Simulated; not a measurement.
# LiGa3: a trial structure relaxed

Aim: relax LiGa3 from this start, AlF3 type (R-3c, No. 167), and see where it ends.

Computed with an electronic-structure code (DFT PBE, scalar-relativistic, plane waves, PAW, unless a step's input says otherwise).

## 1. Starting point

It takes space group R-3c (No. 167, trigonal). Conventional cell: a = 5.788 Å, b = 5.788 Å, c = 14.610 Å, α = 90.00°, β = 90.00°, γ = 120.00°. Li (site symmetry -3) has 6 Ga at 2.11 Å as nearest neighbours. Ga (site symmetry 2) has 2 Li at 2.11 Å as nearest neighbours.

As a file:

```
CELL_PARAMETERS angstrom
2.89392 1.67080 4.87013
-2.89392 1.67080 4.87013
0.00000 -3.34161 4.87013
ATOMIC_POSITIONS crystal
Li 0.50000 0.50000 0.50000
Li 0.00000 0.00000 0.00000
Ga 0.17750 0.32250 0.75000
Ga 0.75000 0.17750 0.32250
Ga 0.32250 0.75000 0.17750
Ga 0.82250 0.67750 0.25000
Ga 0.25000 0.82250 0.67750
Ga 0.67750 0.25000 0.82250
```

## 2. Quick check of gap, pressure and forces

Contents of input.yaml:

```yaml
crystal:
  lattice:
    - [2.893918227, 1.6708044673, 4.8701281915]
    - [-2.893918227, 1.6708044673, 4.8701281915]
    - [0.0, -3.3416089347, 4.8701281915]
  atoms:
    - { symbol: Li, position: [0.5, 0.5, 0.5] }
    - { symbol: Li, position: [0.0, 0.0, 0.0] }
    - { symbol: Ga, position: [0.1775, 0.3225, 0.75] }
    - { symbol: Ga, position: [0.75, 0.1775, 0.3225] }
    - { symbol: Ga, position: [0.3225, 0.75, 0.1775] }
    - { symbol: Ga, position: [0.8225, 0.6775, 0.25] }
    - { symbol: Ga, position: [0.25, 0.8225, 0.6775] }
    - { symbol: Ga, position: [0.6775, 0.25, 0.8225] }
basis:
  ecutwfc: 420
kpoints:
  mp_grid: { grid: [6, 6, 6] }
hamiltonian:
  xc: pbe
scf:
  occupations: { method: gaussian, width: 0.1 }
  lower_state_search: "off"
output:
  forces: true
  stress: true
  eigenvalues: true
```

Started as:

```bash
dft run input.yaml --threads 1 --pin off --max-ram 2560MiB --backend cpu --events-out ev --progress --plain --runs-dir out
```

Output, cut to the lines that bear on the results:

```text
Warning: RAYON_NUM_THREADS=1 ignored (pool sized by the plan → 1); use --threads N
[...]
Pseudopotentials: kind: paw
Pseudopotential: Li, paw, valence charge 3, recommended cutoff 420 eV (normal), Li.paw
Pseudopotential: Ga, paw, valence charge 13, recommended cutoff 420 eV (normal), Ga.paw
Functional definition: PBE
[...]
Crystal: 8 atoms, lattice volume = 141.287 Å³
Basis set: ecut = 420 eV, 2759 PW (Γ), exchange–correlation on 80×80×80 points (8 copies of the dense FFT grid, shifted against one another)
Bands: 51, of which v1, the nominal top of the filled ones, is band 42 counted from 1 (41 counted from 0)
Symmetry: 12 space group operations
Space group: R-3c (ITA 167), of the structure as read, at distance tolerance 5.2e-5 Å
k-points: 32 of 216
[...]
SCF iter   1: F=—  HF=-23102.718617 eV  |F-HF|=—  |Δ(HF+E_count)|=         —  Δρ=3.25e-3  dr2=6.20e-3  ethr=1.77e-3  ⟨swp⟩=5.9  Hψ=5741  notcnv=0  defer=9
[...]
SCF iter   7: F=-23102.710769 eV  HF=-23102.710769 eV  |F-HF|=5.68e-10  |Δ(HF+E_count)|=   3.44e-8  Δρ=7.81e-7  dr2=1.07e-9  ethr=1.19e-10  ⟨swp⟩=8.5  Hψ=6991  notcnv=0
[...]
SCF converged after 7 iterations
Free energy (F): -23102.710769 eV
[...]
E sigma→0 (E₀):  -23102.703129 eV
Entropy (-TS):   -0.015280 eV (-1.910 meV/atom)
Fermi energy:    7.772343 eV
[...]
--- Forces (eV/Å), atoms counted from 1 ---
  atom   1  Li    -0.00000000     0.00000000    -0.00000000
  atom   2  Li     0.00000000     0.00000000    -0.00000000
  atom   3  Ga    -0.50160631    -0.00000000     0.00000000
  atom   4  Ga     0.25080315    -0.43440381    -0.00000000
  atom   5  Ga     0.25080315     0.43440381     0.00000000
  atom   6  Ga     0.50160631    -0.00000000    -0.00000000
  atom   7  Ga    -0.25080315     0.43440381     0.00000000
  atom   8  Ga    -0.25080315    -0.43440381    -0.00000000
[...]
--- Stress (GPa, compression-positive) ---
       12.618211       0.000000       0.000000
        0.000000      12.618211       0.000000
        0.000000       0.000000      12.245777
  P = ⅓ Tr σ = 12.4941 GPa (124.941 kbar)
--- Band table (eV; the first three rows and the last of 32) ---
[...]
```

Run time: 12 s. Hardware: 1 thread of Arm Neoverse V2, shared host; peak memory 0.47 GiB.

The probe gives pressure 12.5 GPa, largest force 0.50 eV/Å, gap on this mesh none (metal). With stress or forces this large, a rough relaxation on a coarse mesh goes ahead of the careful one.

## 3. Rough relaxation on the coarse mesh

Changes to input.yaml since step 2:

```diff
@@ -27 +27,6 @@
   eigenvalues: true
+relax:
+  adjacent_minimum: "off"
+  f_tol: 0.04
+  max_steps: 70
+  cell: { stress_tol: 0.4 }
```

Started as:

```bash
dft run input.yaml --threads 1 --pin off --max-ram 2560MiB --backend cpu --events-out ev --progress --plain --runs-dir out
```

Output:

```text
Warning: RAYON_NUM_THREADS=1 ignored (pool sized by the plan → 1); use --threads N
Engine: dft, aarch64-unknown-linux-gnu
[... 4 set-up lines as earlier in the session ...]
  parameter kappa = 0.804
  parameter beta = 0.06672455060314922
  exchange = pbe_x(kappa = kappa, mu = beta*pi^2/3)
  correlation = pbe_c(beta = beta)
Crystal: 8 atoms, lattice volume = 141.287 Å³
Basis set: ecut = 420 eV, 2759 PW (Γ), exchange–correlation on 80×80×80 points (8 copies of the dense FFT grid, shifted against one another)
Bands: 51, of which v1, the nominal top of the filled ones, is band 42 counted from 1 (41 counted from 0)
[... 2 set-up lines as earlier in the session ...]
k-points: 32 of 216
Non-local potential: Li, projectors of the file, l = 0: 3, l = 1: 2, l = 2: 1
Non-local potential: Ga, projectors of the file, l = 0: 2, l = 1: 2, l = 2: 3, l = 3: 1
PAW form: soft (Blöchl's): semilocal exchange-correlation on the pseudo side does not see the compensation charge
PAW one-centre angular grid: Li, 110 points (default); XC on 64 Gauss nodes
PAW one-centre angular grid: Ga, 590 points (default); XC on 64 Gauss nodes
Initial density: superposition of atomic densities (neutral atoms: chi_scale 0, normalization atom), corrected by the library's trained network
Initial wavefunctions: pseudopotential atomic-orbital guess
Functional: x = pbe(κ = 0.804, μ = 0.2195149727645171), c = pbe(β = 0.06672455060314922)
SCF iter   1: F=—  HF=-23102.718618 eV  |F-HF|=—  |Δ(HF+E_count)|=         —  Δρ=3.25e-3  dr2=6.20e-3  ethr=1.77e-3  ⟨swp⟩=5.9  Hψ=5741  notcnv=0  defer=9
preconditioner: auto → LDOS  [metal: Δε(μ)=0.066 eV  Ē_g=15.233 eV  σ=0.100 eV  W_gap=0.33  n_scr=32 (ndim 8)  ℏωp=27.9 eV  f_vac=0.029  D(μ)=3.03/eV (n_scr^D=14)  β→1.0]
SCF iter   2: F=—  HF=-23102.713914 eV  |F-HF|=—  |Δ(HF+E_count)|=   4.70e-3  Δρ=2.28e-3  dr2=4.16e-3  ethr=7.38e-6  ⟨swp⟩=2.0  Hψ=3240  notcnv=0  defer=10
SCF iter   3: F=—  HF=-23102.711292 eV  |F-HF|=—  |Δ(HF+E_count)|=   2.62e-3  Δρ=7.37e-4  dr2=3.77e-4  ethr=4.96e-6  ⟨swp⟩=2.0  Hψ=2829  notcnv=0  defer=10
SCF iter   4: F=—  HF=-23102.710773 eV  |F-HF|=—  |Δ(HF+E_count)|=   5.19e-4  Δρ=1.59e-4  dr2=1.92e-5  ethr=4.48e-7  ⟨swp⟩=2.0  Hψ=2821  notcnv=0  defer=10
SCF iter   5: F=—  HF=-23102.710770 eV  |F-HF|=—  |Δ(HF+E_count)|=   3.19e-6  Δρ=5.54e-5  dr2=2.10e-6  ethr=2.29e-8  ⟨swp⟩=2.0  Hψ=2829  notcnv=0  defer=10
SCF iter   6: F=—  HF=-23102.710769 eV  |F-HF|=—  |Δ(HF+E_count)|=   5.04e-7  Δρ=1.61e-5  dr2=1.85e-7  ethr=2.50e-9  ⟨swp⟩=2.0  Hψ=2818  notcnv=0  defer=10
SCF iter   7: F=-23102.710769 eV  HF=-23102.710769 eV  |F-HF|=5.60e-10  |Δ(HF+E_count)|=   3.45e-8  Δρ=7.82e-7  dr2=1.07e-9  ethr=1.19e-10  ⟨swp⟩=8.5  Hψ=6990  notcnv=0
SCF 1 converged in 7 iterations: F = -23102.710769 eV  dr2 = 1.07e-9
relax step   1: F+E_penalty+E_count = -23102.71076934 eV  Δ(F+E_penalty+E_count) = +0.000e0 eV  max|allowed force component| = 5.016e-1 eV/Å  Δτ_max = 0.0000 Å  P = +12.494 GPa  Ω = 141.287 Å³  (7 SCF iters, dr2 threshold 1.00e-7 eV, accepted)
[... from here on, the SCF cycles and remarks between the steps are left out ...]
relax step   2: F+E_penalty+E_count = -23103.66857979 eV  Δ(F+E_penalty+E_count) = -9.578e-1 eV  max|allowed force component| = 3.631e-1 eV/Å  Δτ_max = 0.0107 Å  P = +6.293 GPa  Ω = 157.661 Å³  energy of the carried Pulay correction = -3.687e-3 eV  (7 SCF iters, dr2 threshold 8.00e-7 eV, accepted)
relax step   3: F+E_penalty+E_count = -23104.34844302 eV  Δ(F+E_penalty+E_count) = -6.799e-1 eV  max|allowed force component| = 2.590e-1 eV/Å  Δτ_max = 0.1354 Å  P = +1.247 GPa  Ω = 176.118 Å³  energy of the carried Pulay correction = -7.391e-3 eV  (7 SCF iters, dr2 threshold 8.00e-7 eV, accepted)
relax step   4: F+E_penalty+E_count = -23104.66909930 eV  Δ(F+E_penalty+E_count) = -3.207e-1 eV  max|allowed force component| = 2.551e-1 eV/Å  Δτ_max = 0.1940 Å  P = -0.533 GPa  Ω = 179.660 Å³  energy of the carried Pulay correction = -8.054e-3 eV  (8 SCF iters, dr2 threshold 8.00e-7 eV, accepted)
relax step   5: F+E_penalty+E_count = -23105.12218600 eV  Δ(F+E_penalty+E_count) = -4.531e-1 eV  max|allowed force component| = 4.248e-1 eV/Å  Δτ_max = 0.1959 Å  P = -1.364 GPa  Ω = 176.373 Å³  energy of the carried Pulay correction = -7.439e-3 eV  (8 SCF iters, dr2 threshold 8.00e-7 eV, accepted)
relax step   6: F+E_penalty+E_count = -23105.83914138 eV  Δ(F+E_penalty+E_count) = -7.170e-1 eV  max|allowed force component| = 5.869e-1 eV/Å  Δτ_max = 0.1960 Å  P = -2.016 GPa  Ω = 171.543 Å³  energy of the carried Pulay correction = -6.513e-3 eV  (7 SCF iters, dr2 threshold 8.00e-7 eV, accepted)
relax step   7: F+E_penalty+E_count = -23106.62642854 eV  Δ(F+E_penalty+E_count) = -7.873e-1 eV  max|allowed force component| = 3.987e-1 eV/Å  Δτ_max = 0.1958 Å  P = -1.985 GPa  Ω = 166.077 Å³  energy of the carried Pulay correction = -5.431e-3 eV  (8 SCF iters, dr2 threshold 8.00e-7 eV, accepted)
relax step   8: F+E_penalty+E_count = -23106.95307699 eV  Δ(F+E_penalty+E_count) = -3.266e-1 eV  max|allowed force component| = 5.214e-1 eV/Å  Δτ_max = 0.1455 Å  P = +0.118 GPa  Ω = 158.650 Å³  energy of the carried Pulay correction = -3.897e-3 eV  (8 SCF iters, dr2 threshold 8.00e-7 eV, accepted)
relax step   9: F+E_penalty+E_count = -23107.39160751 eV  Δ(F+E_penalty+E_count) = -4.385e-1 eV  max|allowed force component| = 7.304e-2 eV/Å  Δτ_max = 0.0228 Å  P = -0.633 GPa  Ω = 155.756 Å³  energy of the carried Pulay correction = -3.279e-3 eV  (7 SCF iters, dr2 threshold 8.00e-7 eV, accepted)
relax step  10: F+E_penalty+E_count = -23107.70429741 eV  Δ(F+E_penalty+E_count) = -3.127e-1 eV  max|allowed force component| = 7.386e-2 eV/Å  Δτ_max = 0.0166 Å  P = -0.424 GPa  Ω = 152.228 Å³  energy of the carried Pulay correction = -2.509e-3 eV  (7 SCF iters, dr2 threshold 8.00e-7 eV, accepted)
relax step  11: F+E_penalty+E_count = -23107.93208019 eV  Δ(F+E_penalty+E_count) = -2.278e-1 eV  max|allowed force component| = 1.444e-2 eV/Å  Δτ_max = 0.0081 Å  P = -0.256 GPa  Ω = 148.738 Å³  energy of the carried Pulay correction = -1.729e-3 eV  (7 SCF iters, dr2 threshold 8.00e-7 eV, accepted)
relax step  12: F+E_penalty+E_count = -23108.04677577 eV  Δ(F+E_penalty+E_count) = -1.147e-1 eV  max|allowed force component| = 1.832e-2 eV/Å  Δτ_max = 0.0185 Å  P = +0.242 GPa  Ω = 144.779 Å³  energy of the carried Pulay correction = -8.215e-4 eV  (7 SCF iters, dr2 threshold 8.00e-7 eV, accepted)
relax step  13: F+E_penalty+E_count = -23108.08839468 eV  Δ(F+E_penalty+E_count) = -4.162e-2 eV  max|allowed force component| = 4.931e-2 eV/Å  Δτ_max = 0.0131 Å  P = +0.012 GPa  Ω = 143.486 Å³  energy of the carried Pulay correction = -5.197e-4 eV  (7 SCF iters, dr2 threshold 8.00e-7 eV, accepted)
relax step  14: F+E_penalty+E_count = -23108.11747558 eV  Δ(F+E_penalty+E_count) = -2.908e-2 eV  max|allowed force component| = 7.120e-2 eV/Å  Δτ_max = 0.0005 Å  P = +0.716 GPa  Ω = 139.075 Å³  energy of the carried Pulay correction = +5.312e-4 eV  (7 SCF iters, dr2 threshold 6.39e-7 eV, accepted)
relax step  15: F+E_penalty+E_count = -23108.03609573 eV  Δ(F+E_penalty+E_count) = +8.138e-2 eV  max|allowed force component| = 9.760e-2 eV/Å  Δτ_max = 0.0611 Å  P = -1.169 GPa  Ω = 137.745 Å³  energy of the carried Pulay correction = +8.545e-4 eV  (7 SCF iters, dr2 threshold 8.00e-7 eV, rejected (line search))
relax step  16: F+E_penalty+E_count = -23108.11222097 eV  Δ(F+E_penalty+E_count) = +5.255e-3 eV  max|allowed force component| = 1.106e-1 eV/Å  Δτ_max = 0.0388 Å  P = -0.437 GPa  Ω = 140.999 Å³  energy of the carried Pulay correction = +6.875e-5 eV  (9 SCF iters, rejected (line search))
relax step  17: F+E_penalty+E_count = -23108.12454048 eV  Δ(F+E_penalty+E_count) = -7.065e-3 eV  max|allowed force component| = 1.406e-2 eV/Å  Δτ_max = 0.0104 Å  P = +0.153 GPa  Ω = 139.851 Å³  energy of the carried Pulay correction = +3.438e-4 eV  (9 SCF iters, accepted)
relax step  18: F+E_penalty+E_count = -23108.23607988 eV  Δ(F+E_penalty+E_count) = -1.115e-1 eV  max|allowed force component| = 7.457e-3 eV/Å  Δτ_max = 0.0000 Å  P = +1.564 GPa  Ω = 139.851 Å³  stress off target by 2.35e0 GPa  SCF on the basis re-selected at this cell (its energy is not comparable with the rows above)  (8 SCF iters)
relax step  19: F+E_penalty+E_count = -23108.29235922 eV  Δ(F+E_penalty+E_count) = -5.628e-2 eV  max|allowed force component| = 2.262e-2 eV/Å  Δτ_max = 0.0080 Å  P = +1.089 GPa  Ω = 140.574 Å³  energy of the carried Pulay correction = -1.338e-4 eV  (6 SCF iters, dr2 threshold 8.00e-7 eV, accepted)
relax step  20: F+E_penalty+E_count = -23108.34379175 eV  Δ(F+E_penalty+E_count) = -5.143e-2 eV  max|allowed force component| = 3.750e-2 eV/Å  Δτ_max = 0.0028 Å  P = -0.097 GPa  Ω = 143.004 Å³  energy of the carried Pulay correction = -6.408e-4 eV  (7 SCF iters, dr2 threshold 8.00e-7 eV, accepted)
relax step  21: F+E_penalty+E_count = -23108.34442271 eV  Δ(F+E_penalty+E_count) = -6.310e-4 eV  max|allowed force component| = 3.524e-2 eV/Å  Δτ_max = 0.0147 Å  P = +0.277 GPa  Ω = 140.580 Å³  energy of the carried Pulay correction = -5.436e-5 eV  (7 SCF iters, dr2 threshold 5.92e-7 eV, accepted)
relax step  22: F+E_penalty+E_count = -23108.34969988 eV  Δ(F+E_penalty+E_count) = -5.277e-3 eV  max|allowed force component| = 1.636e-2 eV/Å  Δτ_max = 0.0046 Å  P = +0.030 GPa  Ω = 141.622 Å³  energy of the carried Pulay correction = -3.022e-4 eV  (6 SCF iters, dr2 threshold 5.65e-7 eV, accepted)
relax step  23: F+E_penalty+E_count = -23108.33178015 eV  Δ(F+E_penalty+E_count) = +1.792e-2 eV  max|allowed force component| = 4.190e-2 eV/Å  Δτ_max = 0.0054 Å  P = -0.128 GPa  Ω = 143.377 Å³  energy of the carried Pulay correction = -7.370e-4 eV  (8 SCF iters, rejected (line search))
relax step  24: F+E_penalty+E_count = -23108.35279658 eV  Δ(F+E_penalty+E_count) = -3.097e-3 eV  max|allowed force component| = 4.872e-3 eV/Å  Δτ_max = 0.0046 Å  P = -0.046 GPa  Ω = 141.992 Å³  energy of the carried Pulay correction = -3.948e-4 eV  (9 SCF iters, accepted)
relax step  25: F+E_penalty+E_count = -23108.35378861 eV  Δ(F+E_penalty+E_count) = -9.920e-4 eV  max|allowed force component| = 4.329e-3 eV/Å  Δτ_max = 0.0000 Å  P = -0.030 GPa  Ω = 141.992 Å³  stress off target by 7.22e-2 GPa  SCF on the basis re-selected at this cell (its energy is not comparable with the rows above)  (6 SCF iters)
basis re-selected at this cell: Δ(F+E_penalty+E_count) = -9.920e-4 eV, ΔP = +0.017 GPa vs the last step (what re-selecting the basis moved, of the pressure what is left beyond the Pulay correction that the steps carried, after the strain that the cell walked since its last selection, with what the two solves' SCF thresholds leave and, on support functions, any second-order correction that the steps lacked; it is no measure of the basis error at this ecutwfc). This SCF's stress stands 7.22e-2 GPa from its target on what of the cell is left free (relax.cell.stress_tol is 4.00e-1 GPa) and its largest allowed force component is 4.33e-3 eV/Å (relax.f_tol is 4.00e-2 eV/Å): within both
SCF converged after 6 iterations
Free energy (F): -23108.353789 eV
Harris-Foulkes:  -23108.353789 eV  (|F-HF|=6.18e-10)
Internal energy: -23108.336800 eV  (E = F + TS)
E sigma→0 (E₀):  -23108.345294 eV
Entropy (-TS):   -0.016988 eV (-2.124 meV/atom)
Fermi energy:    8.233397 eV
--- Per-component energies (eV) ---
  E_band       = -469.725244
  E_kinetic    = 732.486446
  E_local      = -11773.692578  (includes V_loc(G=0)·N_el)
  E_nonlocal   = 2466.397054
  E_hartree    = 5470.873010
  E_xc         = -437.714974
  E_vxc        = -376.565323  (∫ρ·V_xc dr)
  E_paw        = -11955.690199  (= ΣΔE_a)
  E_vpaw       = -2460.098292  (= ΣTr[D̂ρ^β])
  E_aug_tail   = -0.000648  (compensation charges beyond the density's cutoff)
  E_ewald      = -7610.994909
  E_smearing   = -0.016988  (= −TS)
  E_closure    = 0.000000  (closes the sum)
  Σ components = -23108.353789   (vs F -23108.353789, Δ=0.00e0)
--- Forces (eV/Å), atoms counted from 1 ---
  atom   1  Li     0.00000000     0.00000000    -0.00000000
  atom   2  Li    -0.00000000    -0.00000000    -0.00000000
  atom   3  Ga     0.00432928    -0.00000000    -0.00000000
  atom   4  Ga    -0.00216464     0.00374926     0.00000000
  atom   5  Ga    -0.00216464    -0.00374926    -0.00000000
  atom   6  Ga    -0.00432928    -0.00000000     0.00000000
  atom   7  Ga     0.00216464    -0.00374926    -0.00000000
  atom   8  Ga     0.00216464     0.00374926     0.00000000
  max |Σ_I F_I| component: 6.94e-18 eV/Å
--- Stress (GPa, compression-positive) ---
       -0.072160      -0.000000      -0.000000
        0.000000      -0.072160      -0.000000
       -0.000000      -0.000000       0.055502
  P = ⅓ Tr σ = -0.0296 GPa (-0.296 kbar)
--- Band table (eV; the first three rows and the last of 32) ---
  k-point 0: bands = ["-38.1754", "-38.1753", "-6.9173", "-6.9107", "-6.9107", "-6.7892", "-6.7892", "-6.7886", "-6.7047", "-6.7039", "-6.6884", "-6.6884", "-6.6402", "-6.6402", "-6.6390", "-6.6319", "-6.6202", "-6.6202", "-6.5723", "-6.5723", "-6.5411", "-6.5209", "-6.5209", "-6.4739", "-6.4739", "-6.4703", "-6.4643", "-6.4643", "-6.4532", "-6.3598", "-6.3585", "-6.3585", "-2.0509", "2.1865", "2.1865", "3.3184", "4.0851", "4.0851", "6.5534", "7.1827", "7.1827", "8.0427", "8.0427", "9.0563", "9.2964", "9.5870", "10.2029", "10.2029", "10.4537", "10.4537", "13.1596"]
[... 3 lines left out ...]
--- Relaxed structure (23 steps of the walk, 20 accepted, 2 SCFs on fresh bases) ---
  F+E_penalty+E_count = -23108.35378861 eV   max|allowed force component| = 4.329e-3 eV/Å   (the final SCF, on the basis selected at the relaxed cell)
  cell:  # Å, volume = 141.9923 Å³
    - [3.6109003284383285, 2.084754276630019, 3.143715859361677]
    - [-3.6109003284383285, 2.084754276630019, 3.143715859361677]
    - [1.2473827971328885e-33, -4.169508553292314, 3.1437158593402734]
  atoms:
    - { symbol: Li, position: [0.49999999999999994, 0.49999999999999994, 0.49999999999999994] }
    - { symbol: Li, position: [9.71253247296727e-19, -8.387674011823544e-19, -1.3248584611462763e-19] }
    - { symbol: Ga, position: [-0.009574944692616272, 0.5095749446926164, 0.7499999999999999] }
    - { symbol: Ga, position: [0.75, -0.009574944692616216, 0.5095749446926163] }
    - { symbol: Ga, position: [0.5095749446926163, 0.7499999999999998, -0.00957494469261616] }
    - { symbol: Ga, position: [1.0095749446926163, 0.49042505530738345, 0.25] }
    - { symbol: Ga, position: [0.2500000000000001, 1.0095749446926163, 0.49042505530738395] }
    - { symbol: Ga, position: [0.4904250553073835, 0.24999999999999994, 1.0095749446926159] }
```

Run time: 7.3 min. Hardware: 1 thread of Arm Neoverse V2, shared host; peak memory 0.49 GiB.

Step by step:

| step | energy from step 1 (eV/cell) | largest force component (eV/Å) | pressure (GPa) | volume (Å³) |
| --- | --- | --- | --- | --- |
| 1 | 0.0000 | 0.5016 | 12.49 | 141.29 |
| 2 | -0.9578 | 0.3631 | 6.29 | 157.66 |
| 3 | -1.6377 | 0.2590 | 1.25 | 176.12 |
| 4 | -1.9583 | 0.2551 | -0.53 | 179.66 |
| 5 | -2.4114 | 0.4248 | -1.36 | 176.37 |
| 6 | -3.1284 | 0.5869 | -2.02 | 171.54 |
| 7 | -3.9157 | 0.3987 | -1.98 | 166.08 |
| 8 | -4.2423 | 0.5214 | 0.12 | 158.65 |
| 9 | -4.6808 | 0.0730 | -0.63 | 155.76 |
| 10 | -4.9935 | 0.0739 | -0.42 | 152.23 |
| 11 | -5.2213 | 0.0144 | -0.26 | 148.74 |
| 12 | -5.3360 | 0.0183 | 0.24 | 144.78 |
| 13 | -5.3776 | 0.0493 | 0.01 | 143.49 |
| 14 | -5.4067 | 0.0712 | 0.72 | 139.08 |
| 15 | -5.3253 | 0.0976 | -1.17 | 137.75 |
| 16 | -5.4015 | 0.1106 | -0.44 | 141.00 |
| 17 | -5.4138 | 0.0141 | 0.15 | 139.85 |
| 18 | -5.5253 | 0.0075 | 1.56 | 139.85 |
| 19 | -5.5816 | 0.0226 | 1.09 | 140.57 |
| 20 | -5.6330 | 0.0375 | -0.10 | 143.00 |
| 21 | -5.6337 | 0.0352 | 0.28 | 140.58 |
| 22 | -5.6389 | 0.0164 | 0.03 | 141.62 |
| 23 | -5.6210 | 0.0419 | -0.13 | 143.38 |
| 24 | -5.6420 | 0.0049 | -0.05 | 141.99 |
| 25 | -5.6430 | 0.0043 | -0.03 | 141.99 |

Step 1 is the start. Steps 18, 25 each repeat the geometry before them on a plane-wave basis chosen anew, so the energy can jump there without any move. Steps 15, 16, 23 were tried and not accepted.

Lengths and angles in the start's conventional setting:

|  | before | after | change |
| --- | --- | --- | --- |
| a (Å) | 5.788 | 7.222 | +24.8 % |
| b (Å) | 5.788 | 7.222 | +24.8 % |
| c (Å) | 14.610 | 9.431 | -35.4 % |
| volume (Å³/atom) | 17.66 | 17.75 | +0.5 % |
| shortest distance (Å) | 2.110 | 2.615 | +23.9 % |
| space group (0.01 Å) | R-3c | R-3c | same |

Forces and stress were held to the start's 12 operations: a distortion of lower symmetry was not tested.

(Part 1 of 2 ends here.)
